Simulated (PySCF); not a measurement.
# CH10BNSi (SMILES [NH3+][BH2-]C[SiH3]) at 4 levels

Aim: a comparison of 4 runs (HF/STO-3G, HF/3-21G, B3LYP/6-31G*, B3LYP/def2-SVP) of CH10BNSi. 

The results are computed with PySCF 2.14.0.

1 further run of the same task is left out (set aside as unsound or not needed).

**1. The system as given**

The species is CH10BNSi (14 atoms), meant as a singlet with charge 0. As SMILES, `[NH3+][BH2-]C[SiH3]`. The shape is that of a GFN2-xTB optimisation. This is one conformer, not always the lowest.

Bond lengths: N1–B2 1.672 Å, B2–C3 1.620 Å, C3–Si4 1.890 Å, N1–H5 1.014 Å, N1–H6 1.014 Å, N1–H7 1.014 Å, B2–H8 1.192 Å, B2–H9 1.192 Å, C3–H10 1.095 Å, C3–H11 1.096 Å, Si4–H12 1.466 Å, Si4–H13 1.474 Å, Si4–H14 1.466 Å. Some angles: N1–B2–C3 105.1°, B2–C3–Si4 113.8°, N1–B2–H8 104.6°, N1–B2–H9 104.6°, C3–B2–H8 113.8°, C3–B2–H9 113.9°, B2–N1–H5 108.3°, B2–N1–H6 108.3°, B2–N1–H7 109.6°, B2–C3–H10 110.6°.

**2. Energy and gradient at HF/STO-3G (run 1)**

File calc.py:

```python
from pyscf import gto, scf

molecule = gto.M(
    atom='''
N       -0.443330       2.101530       0.114510
B       -0.740710       0.495710      -0.245100
C        0.598490      -0.294960       0.210180
Si       0.522380      -2.159470      -0.087100
H        0.375540       2.397570      -0.405010
H       -0.265840       2.176770       1.109920
H       -1.247210       2.661980      -0.144440
H       -1.705250       0.217790       0.396910
H       -0.933300       0.481550      -1.421210
H        1.475080       0.093660      -0.319280
H        0.799450      -0.133590       1.275010
H       -0.569780      -2.779700       0.669540
H        1.779730      -2.788890       0.356400
H        0.354760      -2.469940      -1.510350
''',
    spin=0,
    verbose=3,
    max_memory=1860,
    charge=0,
    basis='sto-3g',
)

hf = scf.RHF(molecule)
hf.conv_tol = 1e-10
hf.kernel()
if not hf.converged:
    hf = hf.newton().run(hf.mo_coeff, hf.mo_occ)

etot = hf.e_tot
print(f'total energy: {etot:.8f} hartree')
grad = hf.nuc_grad_method().kernel()
hf.analyze()
```

Launch:

```console
$ OMP_NUM_THREADS=1 python calc.py
```

Standard output:

```text
converged SCF energy = -406.965502574982
total energy: -406.96550257 hartree
--------------- RHF gradients ---------------
         x                y                z
0 N     0.0081597210     0.0356191391     0.0087659989
1 B     0.0079282153     0.0139226656     0.0053622978
2 C    -0.0021228366     0.0043085174    -0.0003459466
3 Si    -0.0039302601     0.0089230115    -0.0003019336
4 H    -0.0135323715    -0.0116119504     0.0065832543
5 H    -0.0036182682    -0.0082516226    -0.0167910541
6 H     0.0114429500    -0.0154683428     0.0025572904
7 H    -0.0128537360    -0.0067854820     0.0091771667
8 H    -0.0019371614    -0.0029682503    -0.0170272657
9 H     0.0057356562     0.0039932304    -0.0036790584
10 H     0.0011191662     0.0023668895     0.0076401303
11 H    -0.0169802736    -0.0094799517     0.0127999583
12 H     0.0224590997    -0.0101398269     0.0080575195
13 H    -0.0018699011    -0.0044280268    -0.0227983578
----------------------------------------------
**** MO energy ****
MO #1   energy= -67.9350791807229  occ= 2
MO #2   energy= -15.4941742885842  occ= 2
MO #3   energy= -10.9140686118419  occ= 2
MO #4   energy= -7.29860170695665  occ= 2
MO #5   energy= -5.91691654185942  occ= 2
MO #6   energy= -3.94236296234988  occ= 2
MO #7   energy= -3.94230422067419  occ= 2
MO #8   energy= -3.94197363933009  occ= 2
MO #9   energy= -1.22425659529575  occ= 2
MO #10  energy= -0.844904860075596 occ= 2
MO #11  energy= -0.707578828150018 occ= 2
MO #12  energy= -0.707190246003576 occ= 2
MO #13  energy= -0.650214528064747 occ= 2
MO #14  energy= -0.615614655544046 occ= 2
MO #15  energy= -0.48309724125219  occ= 2
MO #16  energy= -0.474554664754461 occ= 2
MO #17  energy= -0.391972419954714 occ= 2
MO #18  energy= -0.38034878677201  occ= 2
MO #19  energy= -0.346668421169649 occ= 2
MO #20  energy= -0.344983381579684 occ= 2
MO #21  energy= -0.317572552601686 occ= 2
MO #22  energy= 0.511351334674236  occ= 0
MO #23  energy= 0.549586524362145  occ= 0
MO #24  energy= 0.573718923983372  occ= 0
MO #25  energy= 0.586260029352275  occ= 0
MO #26  energy= 0.601619312287991  occ= 0
MO #27  energy= 0.608557391793058  occ= 0
MO #28  energy= 0.609185373774045  occ= 0
MO #29  energy= 0.641196057540884  occ= 0
MO #30  energy= 0.736704410732008  occ= 0
MO #31  energy= 0.806828793594559  occ= 0
MO #32  energy= 0.811364160059885  occ= 0
MO #33  energy= 0.874984012733389  occ= 0
MO #34  energy= 0.896078727798022  occ= 0
 ** Mulliken atomic charges  **
charge of    0N =     -0.11854
charge of    1B =     -0.04119
charge of    2C =     -0.26745
charge of    3Si =      0.60107
charge of    4H =      0.18291
charge of    5H =      0.18296
charge of    6H =      0.18230
charge of    7H =     -0.11515
charge of    8H =     -0.11514
charge of    9H =     -0.00743
charge of   10H =     -0.00754
charge of   11H =     -0.15543
charge of   12H =     -0.16591
charge of   13H =     -0.15546
Dipole moment(X, Y, Z, Debye):  0.69532,  5.91344,  1.15222
```

Run time: 1.7 s. Hardware: 1 thread of Arm Neoverse V2, shared host; peak memory 0.12 GiB.

**3. Energy and gradient at HF/3-21G (run 2)**

File job.py:

```python
# [NH3+][BH2-]C[SiH3]
import pyscf.grad
from pyscf import gto, scf

mol = gto.M(
    atom='''
N     -0.837772     3.971316     0.216393
B     -1.399739     0.936756    -0.463172
C      1.130982    -0.557394     0.397183
Si     0.987155    -4.080807    -0.164595
H      0.709668     4.530751    -0.765358
H     -0.502365     4.113499     2.097445
H     -2.356885     5.030413    -0.272952
H     -3.222455     0.411563     0.750051
H     -1.763681     0.909998    -2.685698
H      2.787497     0.176992    -0.603352
H      1.510742    -0.252449     2.409420
H     -1.076728    -5.252872     1.265247
H      3.363202    -5.270238     0.673498
H      0.670399    -4.667510    -2.854148
''',
    basis='3-21g',
    spin=0,
    verbose=4,
    max_memory=1860,
    unit='bohr',
)

mf = scf.RHF(mol)
mf.conv_tol = 1e-10
mf.kernel()
if not mf.converged:
    mf = mf.newton().run(mf.mo_coeff, mf.mo_occ)

e_final = mf.e_tot
print('E(%s) = %.9f' % ('HF', e_final))
grad = mf.Gradients().kernel()
dip = mf.dip_moment()
pop, q = mf.mulliken_pop()
```

Launch:

```console
$ OMP_NUM_THREADS=1 python job.py
```

Standard output:

```text
PySCF version 2.14.0

[... 68 lines left out ...]
converged SCF energy = -409.550410289401
[... 12 lines left out ...]
Dipole moment(X, Y, Z, Debye):  0.64682,  6.33560,  1.19139
[... 75 lines left out ...]
charge of   13H =     -0.20918
```

Run time: 1.9 s. Hardware: 1 thread of Arm Neoverse V2, shared host; peak memory 0.13 GiB.

Run 3 isn't shown in full; the table further down has it.

**4. Energy and gradient at B3LYP/def2-SVP (run 4)**

File run.py:

```python
# [NH3+][BH2-]C[SiH3]
import pyscf.grad
from pyscf import gto, dft

system = gto.Mole()
system.atom = [
    ('N', (-0.443330, 2.101530, 0.114510)),
    ('B', (-0.740710, 0.495710, -0.245100)),
    ('C', (0.598490, -0.294960, 0.210180)),
    ('Si', (0.522380, -2.159470, -0.087100)),
    ('H', (0.375540, 2.397570, -0.405010)),
    ('H', (-0.265840, 2.176770, 1.109920)),
    ('H', (-1.247210, 2.661980, -0.144440)),
    ('H', (-1.705250, 0.217790, 0.396910)),
    ('H', (-0.933300, 0.481550, -1.421210)),
    ('H', (1.475080, 0.093660, -0.319280)),
    ('H', (0.799450, -0.133590, 1.275010)),
    ('H', (-0.569780, -2.779700, 0.669540)),
    ('H', (1.779730, -2.788890, 0.356400)),
    ('H', (0.354760, -2.469940, -1.510350)),
]
system.basis = 'def2-svp'
system.max_memory = 1860
system.verbose = 3
system.build()

mf = dft.RKS(system)
mf.xc = 'b3lyp'
mf.grids.level = 5
mf.conv_tol = 1e-10
mf.kernel()
if not mf.converged:
    mf = mf.newton().run(mf.mo_coeff, mf.mo_occ)

energy = mf.e_tot
print('E = %.10f Eh' % energy)
grad = mf.Gradients().kernel()
mf.analyze()
```

Launch:

```console
$ OMP_NUM_THREADS=1 python run.py
```

Standard output:

```text
converged SCF energy = -413.07353342802
[... 15 lines left out ...]
MO #6   energy= -3.60679740428285  occ= 2
[... 12 lines left out ...]
MO #19  energy= -0.289663307759516 occ= 2
[... 12 lines left out ...]
MO #32  energy= 0.19974264846953   occ= 0
[... 12 lines left out ...]
MO #45  energy= 0.522580787319869  occ= 0
[... 12 lines left out ...]
MO #58  energy= 0.843060052612849  occ= 0
[... 12 lines left out ...]
MO #71  energy= 1.40384329399814   occ= 0
[... 12 lines left out ...]
MO #84  energy= 1.84216845066971   occ= 0
[... 12 lines left out ...]
MO #97  energy= 2.2712162404858    occ= 0
[... 12 lines left out ...]
MO #110 energy= 3.26625389794497   occ= 0
[... 15 lines left out ...]
Dipole moment(X, Y, Z, Debye):  0.60276,  6.10580,  1.13910
```

Run time: 46 s. Hardware: 1 thread of Arm Neoverse V2, shared host; peak memory 1.1 GiB.

**5. The series**

| run | level | integration grid | energy (Eh) | dipole moment (D) | HOMO energy (eV) | LUMO energy (eV) | wall time |
| --- | --- | --- | --- | --- | --- | --- | --- |
| 1 | HF/STO-3G | – | -406.965503 | 6.06 | -8.64 | 13.91 | 1.7 s |
| 2 | HF/3-21G | – | -409.550410 | 6.48 | -10.61 | 5.38 | 1.9 s |
| 3 | B3LYP/6-31G* (spherical functions) | 5 | -413.226634 | 6.26 | -7.17 | 0.76 | 32 s |
| 4 | B3LYP/def2-SVP | 5 | -413.073533 | 6.24 | -7.37 | 0.18 | 46 s |

**6. What came out**

| quantity | value |
| --- | --- |
| run 4: total energy | -413.07353 Eh |
| run 4: dipole moment | 6.24 D |
| run 4: HOMO energy | -7.37 eV |
| run 4: LUMO energy | 0.18 eV |
| run 4: HOMO–LUMO gap | 7.55 eV |
| run 4: largest force on an atom | 0.889 eV/Å |

What this shows: The dipole moment (its size) runs from 6.06 D (HF/STO-3G) to 6.48 D (HF/3-21G). The HOMO–LUMO gap runs from 7.55 eV (B3LYP/def2-SVP) to 22.56 eV (HF/STO-3G). The two ends differ in method and basis. In run 1 the basis is minimal, so the values are rough. All runs together took 82 s, the longest 46 s.
